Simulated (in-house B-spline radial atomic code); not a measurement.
# Rg: excited configurations in jj coupling

Aim: the energies of several excited configurations of Rg above a reference configuration, each from its own self-consistent run.

The numbers are computed with in-house B-spline radial atomic code version 1 (Dirac-Hartree-Fock, average of configuration, Fermi nucleus, basis-set limit), except any that are marked as measured or tabulated.

## Step 1: The atom as given

| Property | Result |
| --- | --- |
| element | roentgenium (Z = 111) |
| charge | 0 |
| electrons | 111 |
| configuration | 1s2 2s2 2p6 3s2 3p6 3d10 4s2 4p6 4d10 4f14 5s2 5p6 5d10 5f14 6s2 6p6 6d10 7s1 |
| Hamiltonian | Dirac-Coulomb |
| nucleus | Fermi, rms radius 6.052 fm |

Input settings:

```ini
Z = 111
electrons = 111.0
configuration = 1s2 2s2 2p6 3s2 3p6 3d10 4s2 4p6 4d10 4f14 5s2 5p6 5d10 5f14 6s2 6p6 6d10 7s1
hamiltonian = dirac
method = hf
spin_polarised = False
nucleus = fermi
rms_radius = 6.0522139476378785
mass_number = 282
atomic_mass = 282.169343
speed_of_light = 137.035999084
```

The reference is known from an earlier run: -46170.701754 hartree in all. Up to eight levels, counted from the top:

```tsv
orbital	occupation	energy (eV)	<r> (bohr)
6s1/2	2	-143.74	0.9673
6p1/2	2	-103.04	1.036
5f5/2	6	-80.312	0.7226
5f7/2	8	-74.202	0.7396
6p3/2	4	-60.449	1.276
6d3/2	4	-12.651	1.734
7s1/2	1	-11.432	2.622
6d5/2	6	-9.769	1.909
```

## Step 2: Run with 1s2 2s2 2p6 3s2 3p6 3d10 4s2 4p6 4d10 4f14 5s2 5p6 5d-4 5d+5 5f14 6s2 6p6 6d10 7s1 10s1

In configurations, a minus sign after the shell means j = l − 1/2 and a plus sign j = l + 1/2; the count of electrons follows.

Input settings:

```ini
Z = 111
electrons = 111.0
configuration = 1s2 2s2 2p6 3s2 3p6 3d10 4s2 4p6 4d10 4f14 5s2 5p6 5d-4 5d+5 5f14 6s2 6p6 6d10 7s1 10s1
hamiltonian = dirac
method = hf
spin_polarised = False
nucleus = fermi
rms_radius = 6.0522139476378785
mass_number = 282
atomic_mass = 282.169343
speed_of_light = 137.035999084
```

From the run's result record (rounded, not every field):

```text
{
  "status": "converged",
  "iterations": 10,
  "energy [hartree]": {"total": -46160.9516618, "kinetic": 65136.9353275, "nuclear": -127104.142715, "coulomb": 16467.1627618, "exact_exchange": -660.907036045},
  "breit [hartree]": {"gaunt": 85.56767, "retardation": -8.681817, "frequency_dependence": -2.450447},
  "qed [hartree]": {"uehling": -28.96401, "wichmann_kroll": 1.820931},
  "recoil [hartree]": 0.04387812,
  "orbitals [hartree, bohr; first row names the columns]": [
    ["name", "occ", "eps", "<r>"],
    ["1s1/2", 2.0, -6901.2129, 0.0099944],
    ["2s1/2", 2.0, -1404.7769, 0.040982],
    ["2p1/2", 2.0, -1365.7375, 0.031927],
    ["2p3/2", 4.0, -987.00707, 0.0451],
    ["3s1/2", 2.0, -379.67827, 0.10847],
    ["3p1/2", 2.0, -361.053, 0.10044],
    ["3p3/2", 4.0, -269.05786, 0.12384],
    ["3d3/2", 4.0, -240.38607, 0.10574],
    ["3d5/2", 6.0, -224.55191, 0.11215],
    ["4s1/2", 2.0, -110.23111, 0.23298],
    ["4p1/2", 2.0, -101.1765, 0.22867],
    ["4p3/2", 4.0, -74.824418, 0.27066],
    ["4d3/2", 4.0, -60.783212, 0.26235],
    ["4d5/2", 6.0, -56.439417, 0.27402],
    ["4f5/2", 6.0, -38.032129, 0.25326],
    ["4f7/2", 8.0, -36.772812, 0.25853],
    ["5s1/2", 2.0, -29.421742, 0.46426],
    ["5p1/2", 2.0, -25.370213, 0.47274],
    ["5p3/2", 4.0, -17.851806, 0.55399],
    ["5d3/2", 4.0, -11.913311, 0.58729],
    ["5d5/2", 5.0, -10.807534, 0.61511],
    ["5f5/2", 6.0, -3.6008284, 0.71167],
    ["5f7/2", 8.0, -3.3152762, 0.72962],
    ["6s1/2", 2.0, -5.8247365, 0.95807],
    ["6p1/2", 2.0, -4.31508, 1.0228],
    ["6p3/2", 4.0, -2.6871074, 1.2506],
    ["6d3/2", 4.0, -0.85676823, 1.621],
    ["6d5/2", 6.0, -0.7324727, 1.7506],
    ["7s1/2", 1.0, -0.71921456, 2.4207],
    ["10s1/2", 1.0, -0.027470353, 27.978]
  ],
  "sum_r [bohr^k]": {"-1": 1145.892, "1": 86.61386, "2": 943.4723},
  "energy_minus_base [hartree]": 9.75009209
}
```

Run time: 7 s. Hardware: 1 thread, shared host.

energy_minus_base is the energy less that of the reference run.

## Step 3: 1s2 2s2 2p6 3s2 3p6 3d10 4s2 4p6 4d10 4f14 5s2 5p6 5d10 5f14 6s2 6p-1 6p+4 6d10 7s1 9d+1

Input settings:

```ini
Z = 111
electrons = 111.0
configuration = 1s2 2s2 2p6 3s2 3p6 3d10 4s2 4p6 4d10 4f14 5s2 5p6 5d10 5f14 6s2 6p-1 6p+4 6d10 7s1 9d+1
hamiltonian = dirac
method = hf
spin_polarised = False
nucleus = fermi
rms_radius = 6.0522139476378785
mass_number = 282
atomic_mass = 282.169343
speed_of_light = 137.035999084
```

Main fields:

```text
{
  "status": "converged",
  "iterations": 11,
  "energy [hartree]": {"total": -46167.1039581, "kinetic": 65135.186744, "nuclear": -127130.434188, "coulomb": 16490.2376263, "exact_exchange": -662.094140791},
  "breit [hartree]": {"gaunt": 85.55413, "retardation": -8.682569, "frequency_dependence": -2.451843},
  "qed [hartree]": {"uehling": -28.96003, "wichmann_kroll": 1.820645},
  "recoil [hartree]": 0.04388943,
  "orbitals [hartree, bohr; first row names the columns]": [
    ["name", "occ", "eps", "<r>"],
    ["1s1/2", 2.0, -6900.9321, 0.0099943],
    ["2s1/2", 2.0, -1404.4499, 0.040982],
    ["2p1/2", 2.0, -1365.4016, 0.031927],
    ["2p3/2", 4.0, -986.68552, 0.0451],
    ["3s1/2", 2.0, -379.37204, 0.10847],
    ["3p1/2", 2.0, -360.73436, 0.10045],
    ["3p3/2", 4.0, -268.75814, 0.12385],
    ["3d3/2", 4.0, -240.06999, 0.10575],
    ["3d5/2", 6.0, -224.25357, 0.11215],
    ["4s1/2", 2.0, -109.95439, 0.23299],
    ["4p1/2", 2.0, -100.883, 0.22873],
    ["4p3/2", 4.0, -74.556537, 0.2707],
    ["4d3/2", 4.0, -60.501555, 0.2624],
    ["4d5/2", 6.0, -56.185877, 0.27379],
    ["4f5/2", 6.0, -37.752508, 0.25336],
    ["4f7/2", 8.0, -36.504115, 0.25866],
    ["5s1/2", 2.0, -29.222563, 0.46507],
    ["5p1/2", 2.0, -25.129409, 0.47414],
    ["5p3/2", 4.0, -17.745971, 0.55527],
    ["5d3/2", 4.0, -11.724539, 0.58872],
    ["5d5/2", 6.0, -10.656283, 0.61458],
    ["5f5/2", 6.0, -3.4553754, 0.71809],
    ["5f7/2", 8.0, -3.2443908, 0.73588],
    ["6s1/2", 2.0, -5.6961452, 0.96329],
    ["6p1/2", 1.0, -4.2921475, 1.0285],
    ["6p3/2", 4.0, -2.6599047, 1.26],
    ["6d3/2", 4.0, -0.82292179, 1.6584],
    ["6d5/2", 6.0, -0.74316798, 1.7596],
    ["7s1/2", 1.0, -0.72875613, 2.4143],
    ["9d5/2", 1.0, -0.019501746, 35.588]
  ],
  "sum_r [bohr^k]": {"-1": 1146.129, "1": 94.16962, "2": 1500.135},
  "energy_minus_base [hartree]": 3.59779584
}
```

Run time: 7.3 s. Hardware: 1 thread, shared host.

Radial density 4πr²n(r) and radial functions P(r) = rR(r):

```tsv
r (bohr)	4πr²n	6p3/2	7s1/2	9d5/2
0.00237	145.0	0.0131	0.0711	0.0000
0.00419	191.4	0.0333	0.0688	0.0000
0.00743	194.1	0.0784	0.0374	0.0001
0.0132	166.9	0.1567	-0.0340	0.0005
0.0233	205.9	0.2208	-0.1007	0.0018
0.0413	206.7	0.0989	-0.0312	0.0048
0.0733	210.7	-0.2507	0.1391	0.0070
0.130	174.7	-0.0586	-0.0583	-0.0014
0.230	175.3	0.3864	-0.0975	-0.0089
0.408	71.31	-0.5310	0.2514	0.0111
0.723	48.31	0.3009	-0.3782	0.0007
1.28	16.71	1.0252	0.2233	-0.0268
2.27	3.978	0.2702	0.7421	-0.0031
4.02	0.2068	0.0128	0.2716	0.0618
7.13	0.01401	0.0001	0.0158	0.1164
12.6	0.001719	0.0000	0.0000	-0.0415
22.4	0.005470	0.0000	0.0000	-0.0740
39.7	0.04305	0.0000	0.0000	0.2075
70.3	0.0003352	0.0000	0.0000	0.0183
125	8.563e-11	0.0000	0.0000	0.0000
```

On the record's full grid the radial density has clear maxima near r = 0.0056, 0.031, 0.098, 0.23, 17, 40 bohr.

X-ray form factor of the spherical density:

```tsv
sinθ/λ (1/Å)	f (electrons)
0	111.000
0.1	105.349
0.2	95.203
0.3	84.753
0.4	75.796
0.6	61.935
0.8	51.753
1	44.206
1.4	34.285
1.8	27.524
2.5	18.938
4	11.866
6	7.312
```

## Step 4: 1s2 2s2 2p6 3s2 3p6 3d10 4s2 4p6 4d10 4f14 5s2 5p6 5d-4 5d+5 5f14 6s2 6p6 6d10 7s1 11d+1

Input settings:

```ini
Z = 111
electrons = 111.0
configuration = 1s2 2s2 2p6 3s2 3p6 3d10 4s2 4p6 4d10 4f14 5s2 5p6 5d-4 5d+5 5f14 6s2 6p6 6d10 7s1 11d+1
hamiltonian = dirac
method = hf
spin_polarised = False
nucleus = fermi
rms_radius = 6.0522139476378785
mass_number = 282
atomic_mass = 282.169343
speed_of_light = 137.035999084
```

Main fields:

```text
{
  "status": "converged",
  "iterations": 10,
  "energy [hartree]": {"total": -46160.9347194, "kinetic": 65136.9098874, "nuclear": -127101.196615, "coulomb": 16464.2587435, "exact_exchange": -660.90673576},
  "breit [hartree]": {"gaunt": 85.56766, "retardation": -8.681816, "frequency_dependence": -2.450448},
  "qed [hartree]": {"uehling": -28.964, "wichmann_kroll": 1.82093},
  "recoil [hartree]": 0.0438781,
  "orbitals [hartree, bohr; first row names the columns]": [
    ["name", "occ", "eps", "<r>"],
    ["1s1/2", 2.0, -6901.2393, 0.0099944],
    ["2s1/2", 2.0, -1404.8033, 0.040982],
    ["2p1/2", 2.0, -1365.7639, 0.031927],
    ["2p3/2", 4.0, -987.03349, 0.0451],
    ["3s1/2", 2.0, -379.70468, 0.10847],
    ["3p1/2", 2.0, -361.07942, 0.10044],
    ["3p3/2", 4.0, -269.08427, 0.12384],
    ["3d3/2", 4.0, -240.41248, 0.10574],
    ["3d5/2", 6.0, -224.57833, 0.11215],
    ["4s1/2", 2.0, -110.25751, 0.23298],
    ["4p1/2", 2.0, -101.20292, 0.22867],
    ["4p3/2", 4.0, -74.850832, 0.27066],
    ["4d3/2", 4.0, -60.809628, 0.26235],
    ["4d5/2", 6.0, -56.465834, 0.27402],
    ["4f5/2", 6.0, -38.058545, 0.25326],
    ["4f7/2", 8.0, -36.799229, 0.25853],
    ["5s1/2", 2.0, -29.44814, 0.46426],
    ["5p1/2", 2.0, -25.396624, 0.47274],
    ["5p3/2", 4.0, -17.878214, 0.55399],
    ["5d3/2", 4.0, -11.939719, 0.58728],
    ["5d5/2", 5.0, -10.833944, 0.61511],
    ["5f5/2", 6.0, -3.6272318, 0.71167],
    ["5f7/2", 8.0, -3.3416816, 0.72962],
    ["6s1/2", 2.0, -5.8510966, 0.95807],
    ["6p1/2", 2.0, -4.3414786, 1.0228],
    ["6p3/2", 4.0, -2.7135014, 1.2505],
    ["6d3/2", 4.0, -0.88310134, 1.6208],
    ["6d5/2", 6.0, -0.75880236, 1.7503],
    ["7s1/2", 1.0, -0.74548452, 2.4098],
    ["11d5/2", 1.0, -0.010008056, 72.038]
  ],
  "sum_r [bohr^k]": {"-1": 1145.866, "1": 130.6612, "2": 5892.285},
  "energy_minus_base [hartree]": 9.76703447
}
```

Run time: 9.4 s. Hardware: 1 thread, shared host.

## Step 5: 1s2 2s2 2p6 3s2 3p6 3d10 4s2 4p6 4d10 4f14 5s2 5p6 5d10 5f-5 5f+8 6s2 6p6 6d10 7s1 8s1

Input settings:

```ini
Z = 111
electrons = 111.0
configuration = 1s2 2s2 2p6 3s2 3p6 3d10 4s2 4p6 4d10 4f14 5s2 5p6 5d10 5f-5 5f+8 6s2 6p6 6d10 7s1 8s1
hamiltonian = dirac
method = hf
spin_polarised = False
nucleus = fermi
rms_radius = 6.0522139476378785
mass_number = 282
atomic_mass = 282.169343
speed_of_light = 137.035999084
```

Main fields:

```text
{
  "status": "converged",
  "iterations": 11,
  "energy [hartree]": {"total": -46168.1457637, "kinetic": 65143.77654, "nuclear": -127137.155546, "coulomb": 16487.0549316, "exact_exchange": -661.821688912},
  "breit [hartree]": {"gaunt": 85.58518, "retardation": -8.685972, "frequency_dependence": -2.45105},
  "qed [hartree]": {"uehling": -28.96345, "wichmann_kroll": 1.820896},
  "recoil [hartree]": 0.04386613,
  "orbitals [hartree, bohr; first row names the columns]": [
    ["name", "occ", "eps", "<r>"],
    ["1s1/2", 2.0, -6900.9103, 0.0099944],
    ["2s1/2", 2.0, -1404.4937, 0.040983],
    ["2p1/2", 2.0, -1365.4409, 0.031927],
    ["2p3/2", 4.0, -986.73534, 0.045101],
    ["3s1/2", 2.0, -379.46029, 0.10847],
    ["3p1/2", 2.0, -360.82135, 0.10045],
    ["3p3/2", 4.0, -268.8489, 0.12385],
    ["3d3/2", 4.0, -240.14483, 0.10575],
    ["3d5/2", 6.0, -224.34656, 0.11215],
    ["4s1/2", 2.0, -110.03638, 0.23298],
    ["4p1/2", 2.0, -100.97153, 0.22869],
    ["4p3/2", 4.0, -74.633274, 0.27068],
    ["4d3/2", 4.0, -60.577084, 0.26236],
    ["4d5/2", 6.0, -56.262127, 0.27376],
    ["4f5/2", 6.0, -37.814776, 0.25359],
    ["4f7/2", 8.0, -36.586776, 0.25859],
    ["5s1/2", 2.0, -29.275744, 0.46462],
    ["5p1/2", 2.0, -25.174617, 0.47291],
    ["5p3/2", 4.0, -17.775999, 0.55449],
    ["5d3/2", 4.0, -11.686738, 0.58787],
    ["5d5/2", 6.0, -10.673936, 0.61293],
    ["5f5/2", 5.0, -3.4456937, 0.714],
    ["5f7/2", 8.0, -3.2375311, 0.73002],
    ["6s1/2", 2.0, -5.7141954, 0.9592],
    ["6p1/2", 2.0, -4.1895534, 1.0255],
    ["6p3/2", 4.0, -2.5881773, 1.2521],
    ["6d3/2", 4.0, -0.75212524, 1.6302],
    ["6d5/2", 6.0, -0.63879348, 1.7538],
    ["7s1/2", 1.0, -0.62104099, 2.3941],
    ["8s1/2", 1.0, -0.10441147, 8.0179]
  ],
  "sum_r [bohr^k]": {"-1": 1146.19, "1": 66.60883, "2": 140.2419},
  "energy_minus_base [hartree]": 2.55599018
}
```

It took 2.5 s on 1 thread, shared host.

## Step 6: 1s2 2s2 2p6 3s2 3p6 3d10 4s2 4p6 4d10 4f14 5s2 5p6 5d10 5f-6 5f+7 6s2 6p6 6d10 7s1 9g-1

Input settings:

```ini
Z = 111
electrons = 111.0
configuration = 1s2 2s2 2p6 3s2 3p6 3d10 4s2 4p6 4d10 4f14 5s2 5p6 5d10 5f-6 5f+7 6s2 6p6 6d10 7s1 9g-1
hamiltonian = dirac
method = hf
spin_polarised = False
nucleus = fermi
rms_radius = 6.0522139476378785
mass_number = 282
atomic_mass = 282.169343
speed_of_light = 137.035999084
```

Main fields:

```text
{
  "status": "converged",
  "warnings": ["9g7/2 reaches the box edge"],
  "iterations": 10,
  "energy [hartree]": {"total": -46168.2700229, "kinetic": 65144.2045548, "nuclear": -127124.592872, "coulomb": 16473.9700283, "exact_exchange": -661.85173438},
  "breit [hartree]": {"gaunt": 85.58977, "retardation": -8.685924, "frequency_dependence": -2.450907},
  "qed [hartree]": {"uehling": -28.96332, "wichmann_kroll": 1.820888},
  "recoil [hartree]": 0.04386527,
  "orbitals [hartree, bohr; first row names the columns]": [
    ["name", "occ", "eps", "<r>"],
    ["1s1/2", 2.0, -6901.0223, 0.0099944],
    ["2s1/2", 2.0, -1404.6046, 0.040983],
    ["2p1/2", 2.0, -1365.5523, 0.031927],
    ["2p3/2", 4.0, -986.84571, 0.045101],
    ["3s1/2", 2.0, -379.57266, 0.10847],
    ["3p1/2", 2.0, -360.94249, 0.10045],
    ["3p3/2", 4.0, -268.95622, 0.12385],
    ["3d3/2", 4.0, -240.27561, 0.10575],
    ["3d5/2", 6.0, -224.44601, 0.11215],
    ["4s1/2", 2.0, -110.15203, 0.23298],
    ["4p1/2", 2.0, -101.09187, 0.22868],
    ["4p3/2", 4.0, -74.747977, 0.27068],
    ["4d3/2", 4.0, -60.699035, 0.26238],
    ["4d5/2", 6.0, -56.374485, 0.27374],
    ["4f5/2", 6.0, -37.953376, 0.2533],
    ["4f7/2", 8.0, -36.686579, 0.25887],
    ["5s1/2", 2.0, -29.395268, 0.46465],
    ["5p1/2", 2.0, -25.327601, 0.47313],
    ["5p3/2", 4.0, -17.877822, 0.55449],
    ["5d3/2", 4.0, -11.889222, 0.58817],
    ["5d5/2", 6.0, -10.743543, 0.61297],
    ["5f5/2", 6.0, -3.5908269, 0.7142],
    ["5f7/2", 7.0, -3.3468474, 0.73045],
    ["6s1/2", 2.0, -5.8410007, 0.95942],
    ["6p1/2", 2.0, -4.333498, 1.0247],
    ["6p3/2", 4.0, -2.7123849, 1.2528],
    ["6d3/2", 4.0, -0.88810033, 1.6244],
    ["6d5/2", 6.0, -0.7639077, 1.7559],
    ["7s1/2", 1.0, -0.75248571, 2.4112],
    ["9g7/2", 1.0, -0.0061728602, 111.49]
  ],
  "sum_r [bohr^k]": {"-1": 1146.077, "1": 170.0814, "2": 14079.4},
  "energy_minus_base [hartree]": 2.43173104
}
```

Run time: 10 s. Hardware: 1 thread, shared host.

## Step 7: The excitation energies

| net move | configuration | energy above the reference (eV) | largest <r> (bohr) |
| --- | --- | --- | --- |
| 5f7/2 → 9g7/2 | 1s2 2s2 2p6 3s2 3p6 3d10 4s2 4p6 4d10 4f14 5s2 5p6 5d10 5f-6 5f+7 6s2 6p6 6d10 7s1 9g-1 | 66.171 | 111 |
| 5f5/2 → 8s | 1s2 2s2 2p6 3s2 3p6 3d10 4s2 4p6 4d10 4f14 5s2 5p6 5d10 5f-5 5f+8 6s2 6p6 6d10 7s1 8s1 | 69.552 | 8.02 |
| 6p1/2 → 9d5/2 | 1s2 2s2 2p6 3s2 3p6 3d10 4s2 4p6 4d10 4f14 5s2 5p6 5d10 5f14 6s2 6p-1 6p+4 6d10 7s1 9d+1 | 97.901 | 35.6 |
| 5d5/2 → 10s | 1s2 2s2 2p6 3s2 3p6 3d10 4s2 4p6 4d10 4f14 5s2 5p6 5d-4 5d+5 5f14 6s2 6p6 6d10 7s1 10s1 | 265.31 | 28.0 |
| 5d5/2 → 11d5/2 | 1s2 2s2 2p6 3s2 3p6 3d10 4s2 4p6 4d10 4f14 5s2 5p6 5d-4 5d+5 5f14 6s2 6p6 6d10 7s1 11d+1 | 265.77 | 72.0 |

What this shows: The lowest of them is 5f7/2 → 9g7/2 at 66.171 eV and the highest 5d5/2 → 11d5/2 at 265.77 eV. Koopmans' estimate of the ionisation threshold is 9.769 eV; 5 configurations exceed it by over 2 % and could autoionise. Two partly filled shells share a symmetry and can mix in the average, which may lower the energy, for: 5f5/2 → 8s; 5d5/2 → 10s; 5d5/2 → 11d5/2. These are averages over configurations, without correlation, not spectroscopic levels.
